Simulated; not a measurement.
# TlCuO2 (I-III-VI2 ordering on wurtzite lattice): optical response by level, part 2 of 2

How does TlCuO2 (I-III-VI2 ordering on wurtzite lattice) absorb light if electrons and holes don't interact? The runs, in order: optics with PBE on 6×6×4; optics with r2SCAN on 6×6×4.

Plane waves, PAW; no local fields, no excitons; no spin polarisation; no spin-orbit coupling unless a run is so named.

**3. Optics, r2SCAN**

The input, input.yaml:

```yaml
crystal:
  lattice:
    - [3.4494866904, 0.0, 0.0]
    - [-1.7247433452, 2.9873431039, 0.0]
    - [0.0, 0.0, 5.6468050436]
  atoms:
    - { symbol: Cu, position: [0.3333333333, 0.6666666667, -0.021367638] }
    - { symbol: Tl, position: [0.6666666667, 0.3333333333, 0.5163361986] }
    - { symbol: O, position: [0.3333333333, 0.6666666667, 0.3393429588] }
    - { symbol: O, position: [0.6666666667, 0.3333333333, 0.9156884806] }
kpoints:
  mp_grid: { grid: [6, 6, 4] }
hamiltonian:
  xc: r2scan
scf:
  occupations: { method: fermi_dirac, width: 0.02 }
output:
  optics:
    e_range: [0, 12]
    de: 0.05
    sigma: 0.1
    bands: { spectra_wanted_up_to: 12 }
  write_density: true
  write_potential: true
  elf: true
  volumetric_format: npy
```

Started as:

```console
$ dft run input.yaml --threads 4 --pin off --max-ram 3686MiB --backend cpu --events-out ev --progress --plain --runs-dir out
```

Output:

```text
Warning: RAYON_NUM_THREADS=4 ignored (pool sized by the plan → 4); use --threads N
Engine: dft, x86_64-unknown-linux-gnu
Pseudopotentials: kind: paw
Pseudopotential: Cu, paw, valence charge 19, recommended cutoff 500 eV (meta_gga), Cu.paw
Pseudopotential: Tl, paw, valence charge 13, recommended cutoff 500 eV (meta_gga), Tl.paw
Pseudopotential: O, paw, valence charge 6, recommended cutoff 500 eV (meta_gga), O.paw
Functional definition: r2SCAN
  parameter k0 = 0.174
  parameter k1 = 0.065
  parameter a1 = 4.9479
  exchange = r2scan_x(k0 = k0, k1 = k1, a1 = a1)
  correlation = r2scan_c
Crystal: 4 atoms, lattice volume = 58.189 Å³
Basis set: ecut = 500 eV, 1473 PW (Γ), exchange–correlation on 108×108×180 points (64 copies of the dense FFT grid, shifted against one another)
Bands: 27, of which v1, the nominal top of the filled ones, is band 22 counted from 1 (21 counted from 0)
Symmetry: 6 space group operations
Space group: P3m1 (ITA 156), of the structure as read, at distance tolerance 3.9e-5 Å
k-points: 24 of 144 (time reversal used)
Non-local potential: Cu, projectors of the file, l = 0: 3, l = 1: 2, l = 2: 3, l = 3: 1
Non-local potential: Tl, projectors of the file, l = 0: 2, l = 1: 2, l = 2: 2, l = 3: 1
Non-local potential: O, projectors of the file, l = 0: 2, l = 1: 2, l = 2: 1
PAW form: soft (Blöchl's): semilocal exchange-correlation on the pseudo side does not see the compensation charge
PAW frozen core: Cu, regenerated for the run's functional (the file was generated under x = pbe(κ = 0.804, μ = 0.2195149727645171), c = pbe(β = 0.06672455060314922))
PAW frozen core: Tl, regenerated for the run's functional (the file was generated under x = pbe(κ = 0.804, μ = 0.2195149727645171), c = pbe(β = 0.06672455060314922))
PAW frozen core: O, regenerated for the run's functional (the file was generated under x = pbe(κ = 0.804, μ = 0.2195149727645171), c = pbe(β = 0.06672455060314922))
PAW one-centre angular grid: Cu, 590 points (default); XC on 160 Gauss nodes
PAW one-centre angular grid: Tl, 590 points (default); XC on 160 Gauss nodes
PAW one-centre angular grid: O, 302 points (default); XC on 160 Gauss nodes
Initial density: superposition of atomic densities (neutral atoms: chi_scale 0, normalization atom), corrected by the library's trained network
Initial wavefunctions: pseudopotential atomic-orbital guess
Functional: x = r2scan, c = r2scan; τ floored in thin density (d = 2e-4 eV/Å³)
SCF iter   1: F=—  HF=-19223.777892 eV  |F-HF|=—  |Δ(HF+E_count)|=         —  Δρ=2.42e-2  dr2=2.60e-1  dr2_τ=8.72e-2  ethr=1.77e-3  ⟨swp⟩=5.7  Hψ=2664  notcnv=0
preconditioner: auto → LDOS  [metal: Δε(μ)=0.033 eV  Ē_g=12.942 eV  σ=0.020 eV  W_gap=0.35  n_scr=22 (ndim 8)  ℏωp=29.2 eV  f_vac=0.059  D(μ)=4.68/eV (n_scr^D=54)  β→1.0]
SCF iter   2: F=—  HF=-19223.798669 eV  |F-HF|=—  |Δ(HF+E_count)|=   2.08e-2  Δρ=9.47e-3  dr2=3.30e-2  dr2_τ=3.51e-3  ethr=5.92e-4  ⟨swp⟩=2.0  Hψ=1289  notcnv=0  defer=10
SCF iter   3: F=—  HF=-19223.794607 eV  |F-HF|=—  |Δ(HF+E_count)|=   4.06e-3  Δρ=1.38e-2  dr2=9.01e-2  dr2_τ=5.65e-4  ethr=7.50e-5  ⟨swp⟩=2.3  Hψ=1291  notcnv=0  defer=10
SCF iter   4: F=—  HF=-19223.789672 eV  |F-HF|=—  |Δ(HF+E_count)|=   4.93e-3  Δρ=9.83e-3  dr2=4.33e-2  dr2_τ=4.04e-4  ethr=7.50e-5  ⟨swp⟩=2.0  Hψ=718  notcnv=0  defer=10
SCF iter   5: F=—  HF=-19223.785736 eV  |F-HF|=—  |Δ(HF+E_count)|=   3.94e-3  Δρ=4.29e-3  dr2=8.41e-3  dr2_τ=9.67e-5  ethr=7.50e-5  ⟨swp⟩=2.0  Hψ=815  notcnv=0  defer=10
SCF iter   6: F=—  HF=-19223.785242 eV  |F-HF|=—  |Δ(HF+E_count)|=   4.94e-4  Δρ=2.49e-3  dr2=2.97e-3  dr2_τ=4.88e-5  ethr=1.91e-5  ⟨swp⟩=1.3  Hψ=770  notcnv=0  defer=10
SCF iter   7: F=—  HF=-19223.785077 eV  |F-HF|=—  |Δ(HF+E_count)|=   1.65e-4  Δρ=1.69e-3  dr2=1.47e-3  dr2_τ=1.72e-5  ethr=6.76e-6  ⟨swp⟩=1.0  Hψ=638  notcnv=0  defer=10
SCF iter   8: F=—  HF=-19223.784871 eV  |F-HF|=—  |Δ(HF+E_count)|=   2.07e-4  Δρ=3.95e-4  dr2=1.02e-4  dr2_τ=2.45e-6  ethr=3.33e-6  ⟨swp⟩=1.2  Hψ=645  notcnv=0  defer=10
SCF iter   9: F=—  HF=-19223.784862 eV  |F-HF|=—  |Δ(HF+E_count)|=   8.49e-6  Δρ=1.05e-4  dr2=5.92e-6  dr2_τ=4.25e-7  ethr=2.31e-7  ⟨swp⟩=2.3  Hψ=1008  notcnv=0  defer=10
SCF iter  10: F=—  HF=-19223.784857 eV  |F-HF|=—  |Δ(HF+E_count)|=   4.91e-6  Δρ=9.93e-5  dr2=4.81e-6  dr2_τ=1.10e-7  ethr=1.35e-8  ⟨swp⟩=2.0  Hψ=1021  notcnv=0  defer=10
SCF iter  11: F=—  HF=-19223.784848 eV  |F-HF|=—  |Δ(HF+E_count)|=   9.56e-6  Δρ=1.69e-5  dr2=1.40e-7  dr2_τ=7.97e-9  ethr=1.09e-8  ⟨swp⟩=2.0  Hψ=1006  notcnv=0  defer=10
SCF iter  12: F=—  HF=-19223.784851 eV  |F-HF|=—  |Δ(HF+E_count)|=   3.89e-6  Δρ=3.87e-6  dr2=6.15e-9  dr2_τ=4.68e-10  ethr=3.18e-10  ⟨swp⟩=2.9  Hψ=1039  notcnv=0  defer=10
SCF iter  13: F=—  HF=-19223.784851 eV  |F-HF|=—  |Δ(HF+E_count)|=   2.64e-9  Δρ=1.92e-6  dr2=1.92e-9  dr2_τ=4.85e-11  ethr=1.40e-11  ⟨swp⟩=2.2  Hψ=1004  notcnv=0  defer=10
SCF iter  14: F=—  HF=-19223.784851 eV  |F-HF|=—  |Δ(HF+E_count)|=  2.87e-10  Δρ=2.96e-7  dr2=5.00e-11  dr2_τ=9.74e-12  ethr=4.36e-12  ⟨swp⟩=2.2  Hψ=1042  notcnv=0  defer=10
SCF iter  15: F=-19223.784851 eV  HF=-19223.784851 eV  |F-HF|=1.09e-11  |Δ(HF+E_count)|=    0.00e0  Δρ=8.51e-8  dr2=2.80e-12  dr2_τ=1.79e-13  ethr=1.00e-12  ⟨swp⟩=4.8  Hψ=1660  notcnv=0
SCF 1 converged in 15 iterations: F = -19223.784851 eV  dr2 = 2.80e-12
NSCF: frozen V_eff on 24 k-points
Optics k sum: 0 of 24 k-points
[...]
WARN: output.optics: on 1 of the rows wanted, those up to 12.000 eV, the energy-loss function is not bounded in the bands left out, and is left empty along some axis. In full: what the bands over the 42 summed would add to eps1, eps2 and the energy-loss function is held between a lower and an upper bound (9 Lanczos steps). eps1, eps2 and their loss function (loss_summed_bands) are given on every row as the summed bands alone make them. Along an axis, on a row where the two bounds hold the loss function to about 1 % of the greater of itself and 0.5 % of |1/eps|, its cell (loss_completed) is given, with the completed eps1 and eps2 that it is formed of (a cell that is left empty reads nan in the table and null in the record). The two bounds hold it so along every axis on 239 of the 240 rows up to 12.000 eV; on the other 1, the lowest at 0.050 eV, those cells are left empty along some axis; the steps ended with no row wanted left that a further step could bound, as where the summed bands' own error is too great, or, of a sum inside the cells of its k-points, where these part, or are assumed to part, too far in what the bands left out add (a denser output.optics.nscf_kmesh narrows that). The run works to bound the rows up to 12.000 eV and no higher ones: a peak of the loss function over that energy may be left empty with no warning. To have the run work for it, set output.optics.bands.spectra_wanted_up_to to a higher energy. perfect_screening_sum, loss_f_sum_n_eff and, beside carriers, perfect_screening_limit are those of loss_summed_bands: over the bounded function the two sums would run over rows that are not all bounded, and lack what the bands left out lay past the top of the energy grid. Bounded is said of the bands left out alone, which are those that the basis at basis.ecutwfc holds: it says nothing of that cutoff, of the k-point mesh, of what the sum inside its cells errs by (eps2_relative_error), of the factors of all_electron_strengths, nor of how far the SCF is converged. The bands left out are taken at the k-points, and what their mean over the points' cells stands off that by is in neither bound: the run's estimate of it, which the test of a row counts in, is 0.21 % of |eps| at the most among the values given; where the mean stood off by over 0.5 % the points' spread read 0.1 to 3 times that
SCF converged after 15 iterations
Free energy (F): -19223.784851 eV
Harris-Foulkes:  -19223.784851 eV  (|F-HF|=1.09e-11)
Internal energy: -19223.777092 eV  (E = F + TS)
E sigma→0 (E₀):  -19223.780972 eV
Entropy (-TS):   -0.007760 eV (-1.940 meV/atom)
Fermi energy:    9.789392 eV
--- Per-component energies (eV) ---
  E_band       = -501.795849
  E_kinetic    = 985.903452
  E_local      = -6981.374317  (includes V_loc(G=0)·N_el)
  E_nonlocal   = 818.101710
  E_hartree    = 2995.346538
  E_xc         = -442.542207
  E_vxc        = -482.957352  (∫ρ·V_xc dr)
  E_paw        = -12202.613991  (= ΣΔE_a)
  E_vpaw       = -865.646972  (= ΣTr[D̂ρ^β])
  E_aug_tail   = 0.002155  (compensation charges beyond the density's cutoff)
  E_vtau       = 33.482531  (kinetic-family band-sum trace: ∫τ·v_τ [+ j·A + Jᵃ·Aᵃ] dr)
  E_ewald      = -4397.275202
  E_core_change = 0.674771  (= ΣΔE_core)
  E_smearing   = -0.007760  (= −TS)
  E_closure    = 0.000000  (closes the sum)
  Σ components = -19223.784851   (vs F -19223.784851, Δ=0.00e0)
--- Band table (eV; the first three rows and the last of 24) ---
  k-point 0: bands = ["-105.6986", "-61.5512", "-61.5422", "-61.5422", "-10.7631", "-9.8853", "-2.6769", "-2.6769", "-2.3667", "-2.0923", "-2.0923", "2.0409", "4.9070", "4.9070", "5.7648", "6.4766", "6.4766", "6.9425", "8.1537", "8.1537", "9.2413", "10.0701", "10.0701", "12.6603", "15.4302", "20.0762", "20.0762"]
  k-point 1: bands = ["-105.6986", "-61.5512", "-61.5422", "-61.5422", "-10.7320", "-9.9122", "-2.6773", "-2.6773", "-2.4397", "-2.0938", "-2.0938", "2.0956", "4.9193", "4.9193", "5.4904", "6.4733", "6.4733", "7.5094", "8.1637", "8.1637", "9.3698", "10.0537", "10.0537", "12.1012", "15.9890", "19.9838", "19.9838"]
  k-point 2: bands = ["-105.6986", "-61.5512", "-61.5422", "-61.5422", "-10.6985", "-9.9416", "-2.6777", "-2.6777", "-2.5097", "-2.0953", "-2.0953", "2.1420", "4.9317", "4.9317", "5.3376", "6.4699", "6.4699", "7.9613", "8.1741", "8.1741", "9.6415", "10.0370", "10.0370", "11.4528", "16.7898", "18.7931", "19.8959"]
  k-point 23: bands = ["-105.6985", "-61.5510", "-61.5437", "-61.5434", "-10.4413", "-9.6477", "-2.5118", "-2.2863", "-2.2137", "-2.0490", "-1.6008", "2.2824", "4.2260", "4.4722", "5.1513", "5.2516", "6.0228", "7.8343", "8.2188", "8.2601", "8.5727", "8.9890", "11.2266", "13.5774", "14.0981", "17.1912", "17.6103"]
```

It took 1.7 min on 4 threads of Intel Xeon Platinum 8488C (Sapphire Rapids), shared host; peak memory 0.98 GiB.

From the head of optics.tsv:

```
# eps2_relative_error = 0.0017
# drude_weight_relative_error = 0.0107
# drude_damping_ev = 0e0
# drude_plasma_energy_squared_ev2(xx yy zz xy xz yz) = 5.222447 5.222447 1.143965 0.000000 0.000000 0.000000
# drude_plasma_energy_ev(xx yy zz) = 2.285267 2.285267 1.069563
# f_sum_n_eff(xx yy zz) = 18.081203 18.081203 17.825376 of n_electrons = 44.000000
# n_bands = 42
# n_bands_set_by = photon_energy
# valid_up_to_ev = 22.389929
```

The dielectric function from optics.tsv (yy equals xx), one row in 8 (narrow peaks fall between the rows):

```csv
E (eV),ε₂ xx,ε₂ zz,ε₁ xx,ε₁ zz
0.05,63.60,10.85,-1979.90,-413.64
0.45,15.98,14.21,-19.04,16.05
0.85,5.28,18.37,-2.45,12.76
1.25,18.41,20.23,12.38,6.10
1.65,9.48,11.26,-2.23,-0.21
2.05,4.73,5.97,-2.92,-1.70
2.45,2.87,4.88,-0.86,0.18
2.85,1.04,1.54,0.03,0.52
3.25,0.33,1.17,2.26,4.11
3.65,1.19,2.73,3.59,5.17
4.05,2.21,4.57,3.88,6.62
4.45,2.90,7.38,3.81,4.74
4.85,3.81,8.28,2.30,1.59
5.25,2.34,6.25,1.74,-1.07
5.65,2.07,4.21,2.50,-1.09
6.05,2.01,3.11,2.83,-0.60
6.45,2.28,2.20,3.46,-0.37
6.85,3.62,1.43,2.84,0.15
7.25,2.43,1.18,2.90,1.41
7.65,3.47,1.98,3.13,1.81
8.05,3.84,2.79,2.38,1.72
8.45,3.94,2.45,1.58,0.95
8.85,3.08,2.05,1.32,1.15
9.25,2.92,2.20,1.18,1.56
9.65,2.76,2.59,1.40,0.86
10.05,2.88,2.01,1.97,0.79
10.45,4.87,1.79,1.16,1.18
10.85,2.57,2.05,-0.31,1.31
11.25,2.37,2.13,0.17,1.34
11.65,1.80,2.20,0.14,0.88
```

Tallest peaks of ε₂ (mean of the periodic axes): 61.4 at 0.10 eV, 15.1 at 0.60 eV, 21.9 at 1.30 eV. The bands are partly filled, so the low end hangs on the mesh and the damping.

**4. The levels side by side**

```csv
level,mesh,tallest peak of ε₂,time
PBE,6×6×4,61.4 at 0.10 eV,72 s
r2SCAN,6×6×4,61.4 at 0.10 eV,1.7 min
```

**5. Outcome**

This closing draws on all 2 parts.

| quantity | value |
| --- | --- |
| tallest peak of ε₂, PBE | 61.4 at 0.10 eV |
| tallest peak of ε₂, r2SCAN | 61.4 at 0.10 eV |

What this shows: The bands overlap (by 0.3 eV on the mesh), so no ε∞ is quoted there; free carriers add a Drude term, which without damping shows in ε₁ alone. For such bands the peaks and the Drude weight on a 6×6×4 mesh aren't converged.
